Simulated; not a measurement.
**ZrSbPd: a Zr atom hops into a vacancy**

One Zr atom is taken out of a 1×2×1 supercell of ZrSbPd. How high is the barrier for its neighbour Zr18, 3.87 Å away, to move into the hole? The program relaxes both ends, then the band.

Method: DFT PBE, plane waves, PAW, scalar-relativistic, no spin polarisation.

### Step 1. The system as given

The cell holds 23 atoms (Pd8Sb8Zr7): a = 6.883 Å, b = 8.664 Å, c = 7.949 Å, α = 90.00°, β = 90.00°, γ = 90.00°.

The empty site lies at (-0.12, 3.23, 9.52) Å, and Zr18 starts at (0.11, 5.43, 6.34) Å. All atoms were shaken by about 0.02 Å to break the symmetry.

Its coordinates follow in the input file.

### Step 2. The band

crystal.atoms is the first end and neb.final_atoms the second, which differs in Zr18 alone.

File input.yaml:

```yaml
crystal:
  lattice:
    - [6.882558, 0.0, 0.0]
    - [0.0, 8.664306, 0.0]
    - [0.0, 0.0, 7.949183]
  atoms:
    - { symbol: Sb, position: [0.26154733, 0.12687142, 0.10762359] }
    - { symbol: Sb, position: [0.25037726, 0.38508232, 0.60904575] }
    - { symbol: Sb, position: [0.76254935, 0.12524147, 0.39705487] }
    - { symbol: Sb, position: [0.74243292, 0.37883924, 0.88887468] }
    - { symbol: Zr, position: [0.51913692, 0.12531779, 0.70043016] }
    - { symbol: Zr, position: [0.02064017, 0.12328602, 0.8021966] }
    - { symbol: Zr, position: [0.48271481, 0.37518833, 0.2991298] }
    - { symbol: Pd, position: [0.65482199, 0.12436376, 0.06737484] }
    - { symbol: Pd, position: [0.84359892, 0.38163259, 0.56590597] }
    - { symbol: Pd, position: [0.15731336, 0.12363389, 0.43179528] }
    - { symbol: Pd, position: [0.34436151, 0.37079953, 0.93348407] }
    - { symbol: Sb, position: [0.25723963, 0.62661429, 0.10509932] }
    - { symbol: Sb, position: [0.24271716, 0.87724857, 0.60492827] }
    - { symbol: Sb, position: [0.75469182, 0.62520116, 0.3923828] }
    - { symbol: Sb, position: [0.73503736, 0.87522773, 0.89440564] }
    - { symbol: Zr, position: [0.52297687, 0.62632292, 0.6956367] }
    - { symbol: Zr, position: [0.9818777, 0.87616134, 0.19871606] }
    - { symbol: Zr, position: [0.01606142, 0.62648607, 0.79782483] }
    - { symbol: Zr, position: [0.47788586, 0.87071502, 0.30152253] }
    - { symbol: Pd, position: [0.65323896, 0.62318566, 0.06692674] }
    - { symbol: Pd, position: [0.84699413, 0.87449842, 0.56811509] }
    - { symbol: Pd, position: [0.15106112, 0.62512529, 0.43241781] }
    - { symbol: Pd, position: [0.34665312, 0.87497162, 0.93047507] }
kpoints:
  mp_grid: { grid: [2, 2, 2] }
magnetization:
  spin_polarized: false
scf:
  occupations: { method: cold, width: 0.15 }
hamiltonian:
  pseudopotentials: { kind: paw }
  xc: pbe
basis:
  ecutwfc: 420
neb:
  images: 5
  relax_end_points: true
  climbing: true
  f_tol: 0.05
  max_iterations: 40
  order_check: false
  final_atoms:
    - { symbol: Sb, position: [0.26154733, 0.12687142, 0.10762359] }
    - { symbol: Sb, position: [0.25037726, 0.38508232, 0.60904575] }
    - { symbol: Sb, position: [0.76254935, 0.12524147, 0.39705487] }
    - { symbol: Sb, position: [0.74243292, 0.37883924, 0.88887468] }
    - { symbol: Zr, position: [0.51913692, 0.12531779, 0.70043016] }
    - { symbol: Zr, position: [0.02064017, 0.12328602, 0.8021966] }
    - { symbol: Zr, position: [0.48271481, 0.37518833, 0.2991298] }
    - { symbol: Pd, position: [0.65482199, 0.12436376, 0.06737484] }
    - { symbol: Pd, position: [0.84359892, 0.38163259, 0.56590597] }
    - { symbol: Pd, position: [0.15731336, 0.12363389, 0.43179528] }
    - { symbol: Pd, position: [0.34436151, 0.37079953, 0.93348407] }
    - { symbol: Sb, position: [0.25723963, 0.62661429, 0.10509932] }
    - { symbol: Sb, position: [0.24271716, 0.87724857, 0.60492827] }
    - { symbol: Sb, position: [0.75469182, 0.62520116, 0.3923828] }
    - { symbol: Sb, position: [0.73503736, 0.87522773, 0.89440564] }
    - { symbol: Zr, position: [0.52297687, 0.62632292, 0.6956367] }
    - { symbol: Zr, position: [0.9818777, 0.87616134, 0.19871606] }
    - { symbol: Zr, position: [-0.01761785, 0.37327477, 1.1981037] }
    - { symbol: Zr, position: [0.47788586, 0.87071502, 0.30152253] }
    - { symbol: Pd, position: [0.65323896, 0.62318566, 0.06692674] }
    - { symbol: Pd, position: [0.84699413, 0.87449842, 0.56811509] }
    - { symbol: Pd, position: [0.15106112, 0.62512529, 0.43241781] }
    - { symbol: Pd, position: [0.34665312, 0.87497162, 0.93047507] }
```

Started as:

```bash
> dft run input.yaml --threads 4 --pin off --max-ram 8192MiB --backend cpu --events-out ev --progress --plain --runs-dir out
```

Log, cut to the lines that bear on the results:

```text
Warning: neb: disabling space-group detection — the band's intermediate images generally break the endpoint symmetry, so no spatial operation reduces the k-mesh or symmetrises the density, except that a semilocal band can use its path's symmetry ahead of convergence; time reversal is [...]
Warning: RAYON_NUM_THREADS=4 ignored (pool sized by the plan → 4); use --threads N
[...]
Pseudopotentials: kind: paw
Pseudopotential: Sb, paw, valence charge 15, recommended cutoff 420 eV (normal), Sb.paw
Pseudopotential: Zr, paw, valence charge 12, recommended cutoff 420 eV (normal), Zr.paw
Pseudopotential: Pd, paw, valence charge 18, recommended cutoff 420 eV (normal), Pd.paw
Functional definition: PBE
[...]
parallel-image band execution: 4 concurrent image workers
NEB image 0
Crystal: 23 atoms, lattice volume = 474.030 Å³
Basis set: ecut = 420 eV, 9285 PW (Γ), exchange–correlation on 96×120×108 points (8 copies of the dense FFT grid, shifted against one another)
Bands: 209, of which v1, the nominal top of the filled ones, is band 174 counted from 1 (173 counted from 0)
Symmetry: 1 space group operations
k-points: 8
[...]
SCF iter   1: F=—  HF=-136961.636165 eV  |F-HF|=—  |Δ(HF+E_count)|=         —  Δρ=3.96e-3  dr2=1.00e-1  ethr=1.77e-3  ⟨swp⟩=5.6  Hψ=5964  notcnv=0
[...]
NSCF: frozen V_eff on 8 k-points
NEB image 6
[...]
NSCF: frozen V_eff on 8 k-points
NEB end point (image 0): max|allowed force component| = 1.020e0 eV/Å (the criterion of neb.relax_end_points is 1.000e-2)
NEB end point (image 6): max|allowed force component| = 1.106e0 eV/Å (the criterion of neb.relax_end_points is 1.000e-2)
NEB image 0, for its relaxation
[...]
NEB image 0, for its relaxation
[...]
NEB image 0, for its relaxation
[...]
NEB image 0, for its relaxation
[...]
SCF iter   5: F=—  HF=-136962.165016 eV  |F-HF|=—  |Δ(HF+E_count)|=   5.59e-4  S|Δr|=    0.00e0  Δρ=1.28e-4  dr2=1.90e-4  ethr=6.83e-7  ⟨swp⟩=2.0  Hψ=2688  notcnv=0  defer=194
```

### Step 3. The log goes on

Output, continued, cut to the lines that bear on the results:

```text
SCF iter   6: F=—  HF=-136962.165015 eV  |F-HF|=—  |Δ(HF+E_count)|=   1.79e-6  S|Δr|=    0.00e0  Δρ=6.01e-5  dr2=3.98e-5  ethr=5.47e-8  ⟨swp⟩=2.0  Hψ=2538  notcnv=0  defer=194
[...]
NEB image 0, for its relaxation
[...]
NEB image 0, for its relaxation
[...]
NEB image 0
[...]
NSCF: frozen V_eff on 8 k-points
NEB end point (image 0): relaxed in 44 SCF iterations, 0.537787 eV lower, largest move of an atom 0.243 Å; not tested for a saddle point
NEB image 6, for its relaxation
[...]
NEB image 6, for its relaxation
[...]
NEB image 6, for its relaxation
[...]
NEB image 6, for its relaxation
[...]
NEB image 6, for its relaxation
[...]
NEB image 6, for its relaxation
[...]
NEB image 6
[...]
NSCF: frozen V_eff on 8 k-points
NEB end point (image 6): relaxed in 46 SCF iterations, 0.533399 eV lower, largest move of an atom 0.251 Å; not tested for a saddle point
NEB image 1
[...]
SCF iter   5: F=—  HF=-136960.043327 eV  |F-HF|=—  |Δ(HF+E_count)|=   5.94e-5  S|Δr|=    0.00e0  Δρ=6.43e-5  dr2=3.58e-5  ethr=1.09e-7  ⟨swp⟩=2.0  Hψ=2578  notcnv=0
```

### Step 4. More of the same log

Output, continued, cut to the lines that bear on the results:

```text
SCF iter   6: F=—  HF=-136960.043709 eV  |F-HF|=—  |Δ(HF+E_count)|=   3.82e-4  S|Δr|=    0.00e0  Δρ=2.60e-5  dr2=6.39e-6  ethr=1.03e-8  ⟨swp⟩=2.0  Hψ=2562  notcnv=0
[...]
NEB image 2
[...]
NEB image 3
[...]
NEB image 4
[...]
NEB image 5
[...]
SCF iter   9: F=-136960.046499 eV  HF=-136960.046499 eV  |F-HF|=8.50e-9  |Δ(HF+E_count)|=  5.82e-11  S|Δr|=    0.00e0  Δρ=1.21e-6  dr2=1.24e-8  ethr=2.87e-11  ⟨swp⟩=3.8  Hψ=4442  notcnv=0
[...]
NEB iter   1: max|band force component| = 1.563e1 eV/Å  barrier→ = 12.9742 eV  barrier← = 12.9742 eV  Δτ_max = 0.2000 Å  (65 SCF iters)
[...]
NEB iter   6: max|band force component| = 5.637e-2 eV/Å  barrier→ = 3.6303 eV  barrier← = 3.6303 eV  CI = image 3  Δτ_max = 0.0149 Å  (38 SCF iters)
NEB iter   7: max|band force component| = 2.635e-2 eV/Å  barrier→ = 3.6285 eV  barrier← = 3.6285 eV  CI = image 3  Δτ_max = 0.0000 Å  (34 SCF iters)
[...]
    - { symbol: Sb, position: [0.23483542951024886, 0.8614027253476789, 0.628302321629313] }
    - { symbol: Sb, position: [0.769768852898553, 0.6245694341561754, 0.3715993699717727] }
    - { symbol: Sb, position: [0.7676852932669055, 0.8595080381943888, 0.874937763241827] }
    - { symbol: Zr, position: [0.5301399057857458, 0.6221847528044406, 0.6820129270778378] }
    - { symbol: Zr, position: [0.9801304694951241, 0.8801257561221095, 0.1931418158427313] }
    - { symbol: Zr, position: [-0.0036338973711719886, 0.5029617566087994, 1.0009596983043514] }
    - { symbol: Zr, position: [0.4812701012711569, 0.8919598616505834, 0.32080772505711913] }
    - { symbol: Pd, position: [0.6497353998346534, 0.6232671626837633, 0.05372592337077641] }
    - { symbol: Pd, position: [0.8490249588765125, 0.8842833762687088, 0.5489776193191489] }
    - { symbol: Pd, position: [0.1567575841288277, 0.6198809914655603, 0.4409277155438592] }
    - { symbol: Pd, position: [0.365791135047, 0.8956547537516931, 0.9369129265456738] }
```

Wall time 19 min (4 threads of Arm Neoverse V1, shared host); peak memory 4.4 GiB.

### Step 5. The band, image by image

Images 0 and 6 are the ends. Energies count from image 0; the path length is the program's own measure over all atoms.

```
image  path (Å)  energy (eV)   Zr18 x y z (Å)  band force (eV/Å)
    0     0.000       0.0000   0.17 5.44 6.34                  -
    1     0.794       0.6749   0.17 5.13 6.70              0.009
    2     1.588       2.3462   0.08 4.73 7.28              0.018
   3*     2.382       3.6285  -0.03 4.36 7.96              0.026
    4     3.175       2.3506  -0.11 3.97 8.62              0.019
    5     3.968       0.6817  -0.18 3.55 9.19              0.013
    6     4.761       0.0000  -0.17 3.24 9.56                  -
```

The star marks the climbing image.

image, energy (eV) and a bar:
```
        0      0.000 
        1      0.675 ######
        2      2.346 ###################
        3      3.628 ##############################
        4      2.351 ###################
        5      0.682 ######
        6      0.000
```

The top of the band by iteration:

```
iteration  highest image above image 0 (eV)  largest band force (eV/Å)
        1                           12.9742                     15.628
        2                            7.2206                      7.432
        3                            4.5021                      2.675
        4                            3.7645                      0.872
        5                            3.6415                      0.217
        6                            3.6303                      0.056
        7                            3.6285                      0.026
```

Positions of all images (Å):

```xyz
23
Lattice="6.883 0.000 0.000 0.000 8.664 0.000 0.000 0.000 7.949" Properties=species:S:1:pos:R:3 pbc="T T T" image=0 dE=0.0000
Sb    1.605    1.194    0.888
Sb    1.653    3.256    4.855
Sb    5.220    1.120    3.025
Sb    5.313    3.255    7.197
Zr    3.669    1.133    5.541
Zr    0.174    1.074    6.335
Zr    3.262    3.256    2.400
Pd    4.351    1.071    0.483
Pd    5.753    3.256    4.522
Pd    1.054    1.029    3.472
Pd    2.559    3.256    7.383
Sb    1.605    5.317    0.888
Sb    1.768    7.588    4.924
Sb    5.220    5.391    3.025
Sb    5.134    7.588    7.048
Zr    3.669    5.378    5.542
Zr    6.734    7.588    1.553
Zr    0.174    5.437    6.335
Zr    3.262    7.588    2.396
Pd    4.350    5.440    0.483
Pd    5.888    7.588    4.441
Pd    1.054    5.482    3.472
Pd    2.416    7.588    7.525
23
Lattice="6.883 0.000 0.000 0.000 8.664 0.000 0.000 0.000 7.949" Properties=species:S:1:pos:R:3 pbc="T T T" image=1 dE=0.6749
Sb    1.639    1.184    0.931
Sb    1.623    3.230    4.922
Sb    5.271    1.193    2.955
Sb    5.058    3.121    7.069
Zr    3.630    1.035    5.460
Zr    0.165    1.089    6.380
Zr    3.248    3.266    2.492
Pd    4.378    0.938    0.459
Pd    5.758    3.297    4.482
Pd    1.066    1.014    3.513
Pd    2.392    3.306    7.494
Sb    1.806    5.479    1.056
Sb    1.667    7.523    4.991
Sb    5.259    5.421    2.983
Sb    5.205    7.508    6.966
Zr    3.654    5.373    5.473
Zr    6.732    7.603    1.523
Zr    0.169    5.133    6.703
Zr    3.287    7.659    2.494
Pd    4.471    5.399    0.451
Pd    5.867    7.655    4.382
Pd    1.038    5.434    3.580
Pd    2.464    7.643    7.501
23
Lattice="6.883 0.000 0.000 0.000 8.664 0.000 0.000 0.000 7.949" Properties=species:S:1:pos:R:3 pbc="T T T" image=2 dE=2.3462
Sb    1.645    1.185    0.956
Sb    1.595    3.253    4.965
Sb    5.283    1.227    2.936
Sb    4.907    3.007    6.957
Zr    3.596    0.977    5.406
Zr    0.157    1.079    6.394
Zr    3.236    3.272    2.527
Pd    4.390    0.891    0.472
Pd    5.779    3.315    4.476
Pd    1.057    1.021    3.541
Pd    2.357    3.293    7.549
Sb    1.949    5.616    1.114
Sb    1.632    7.495    4.995
Sb    5.287    5.424    2.966
Sb    5.262    7.461    6.945
Zr    3.645    5.387    5.429
Zr    6.740    7.623    1.522
Zr    0.080    4.727    7.281
Zr    3.305    7.707    2.538
Pd    4.501    5.379    0.447
Pd    5.854    7.683    4.356
Pd    1.059    5.409    3.557
Pd    2.492    7.709    7.462
23
Lattice="6.883 0.000 0.000 0.000 8.664 0.000 0.000 0.000 7.949" Properties=species:S:1:pos:R:3 pbc="T T T" image=3 dE=3.6285
Sb    1.635    1.216    0.970
Sb    1.592    3.255    4.982
Sb    5.283    1.217    2.949
Sb    4.863    2.965    6.866
Zr    3.585    0.948    5.387
Zr    0.146    1.056    6.408
Zr    3.240    3.277    2.523
Pd    4.398    0.890    0.495
Pd    5.806    3.305    4.456
Pd    1.055    1.010    3.565
Pd    2.374    3.313    7.517
Sb    2.001    5.703    1.093
Sb    1.616    7.463    4.994
Sb    5.298    5.411    2.954
Sb    5.284    7.447    6.955
Zr    3.649    5.391    5.421
Zr    6.746    7.626    1.535
Zr   -0.025    4.358    7.957
Zr    3.312    7.728    2.550
Pd    4.472    5.400    0.427
Pd    5.843    7.662    4.364
Pd    1.079    5.371    3.505
Pd    2.518    7.760    7.448
23
Lattice="6.883 0.000 0.000 0.000 8.664 0.000 0.000 0.000 7.949" Properties=species:S:1:pos:R:3 pbc="T T T" image=4 dE=2.3506
Sb    1.648    1.206    0.982
Sb    1.600    3.247    4.973
Sb    5.267    1.186    2.948
Sb    4.918    3.054    6.843
Zr    3.590    0.970    5.401
Zr    0.152    1.057    6.419
Zr    3.242    3.282    2.516
Pd    4.419    0.946    0.481
Pd    5.824    3.267    4.402
Pd    1.044    0.991    3.574
Pd    2.353    3.321    7.500
Sb    1.962    5.666    0.999
Sb    1.615    7.454    5.007
Sb    5.288    5.418    2.979
Sb    5.267    7.482    6.972
Zr    3.650    5.395    5.420
Zr    6.734    7.602    1.548
Zr   -0.111    3.970    8.623
Zr    3.300    7.702    2.532
Pd    4.502    5.411    0.395
Pd    5.840    7.653    4.389
Pd    1.105    5.363    3.481
Pd    2.524    7.764    7.471
23
Lattice="6.883 0.000 0.000 0.000 8.664 0.000 0.000 0.000 7.949" Properties=species:S:1:pos:R:3 pbc="T T T" image=5 dE=0.6817
Sb    1.694    1.164    0.966
Sb    1.626    3.252    4.957
Sb    5.228    1.158    2.952
Sb    5.066    3.193    6.897
Zr    3.605    1.018    5.448
Zr    0.157    1.076    6.418
Zr    3.231    3.299    2.473
Pd    4.439    1.019    0.442
Pd    5.845    3.244    4.375
Pd    1.028    1.020    3.552
Pd    2.394    3.289    7.494
Sb    1.819    5.557    0.885
Sb    1.625    7.486    4.989
Sb    5.260    5.445    3.021
Sb    5.265    7.485    7.002
Zr    3.638    5.404    5.454
Zr    6.725    7.591    1.561
Zr   -0.178    3.547    9.192
Zr    3.263    7.646    2.481
Pd    4.481    5.382    0.449
Pd    5.830    7.662    4.420
Pd    1.125    5.380    3.470
Pd    2.529    7.725    7.484
23
Lattice="6.883 0.000 0.000 0.000 8.664 0.000 0.000 0.000 7.949" Properties=species:S:1:pos:R:3 pbc="T T T" image=6 dE=0.0000
Sb    1.753    1.088    0.896
Sb    1.668    3.285    4.919
Sb    5.119    1.088    3.019
Sb    5.283    3.358    7.056
Zr    3.626    1.088    5.547
Zr    0.154    1.088    6.390
Zr    3.219    3.298    2.401
Pd    4.472    1.088    0.419
Pd    5.834    3.194    4.472
Pd    1.000    1.088    3.503
Pd    2.538    3.235    7.461
Sb    1.575    5.420    0.745
Sb    1.668    7.556    4.919
Sb    5.235    5.421    3.089
Sb    5.283    7.482    7.056
Zr    3.626    5.420    5.543
Zr    6.714    7.602    1.608
Zr   -0.169    3.239    9.558
Zr    3.219    7.543    2.401
Pd    4.329    5.420    0.561
Pd    5.834    7.647    4.472
Pd    1.135    5.420    3.421
Pd    2.538    7.606    7.461
```

### Step 6. Outcome

| quantity | value |
| --- | --- |
| relaxation of the ends | 0.538 eV lower, moves up to 0.24 Å; 0.533 eV lower, moves up to 0.25 Å |
| barrier forwards | 3.63 eV |
| barrier backwards | 3.63 eV |
| second end relative to first | 0.000 eV |
| highest image | 3 of 0 to 6, climbing |
| band iterations | 7 |

In words: Along this path the system climbs 3.63 eV from the first end (140 kT at 300 K); with a typical attempt rate of 10^13 per second that is roughly 10^-48 events a second. The ends differ by 1 meV at most. The input switches the test of curvatures off, so the top was not shown to be a first-order saddle. In 23 atoms the vacancy feels its images, and neither cell size nor mesh was tested. The k-mesh is coarse for this cell.
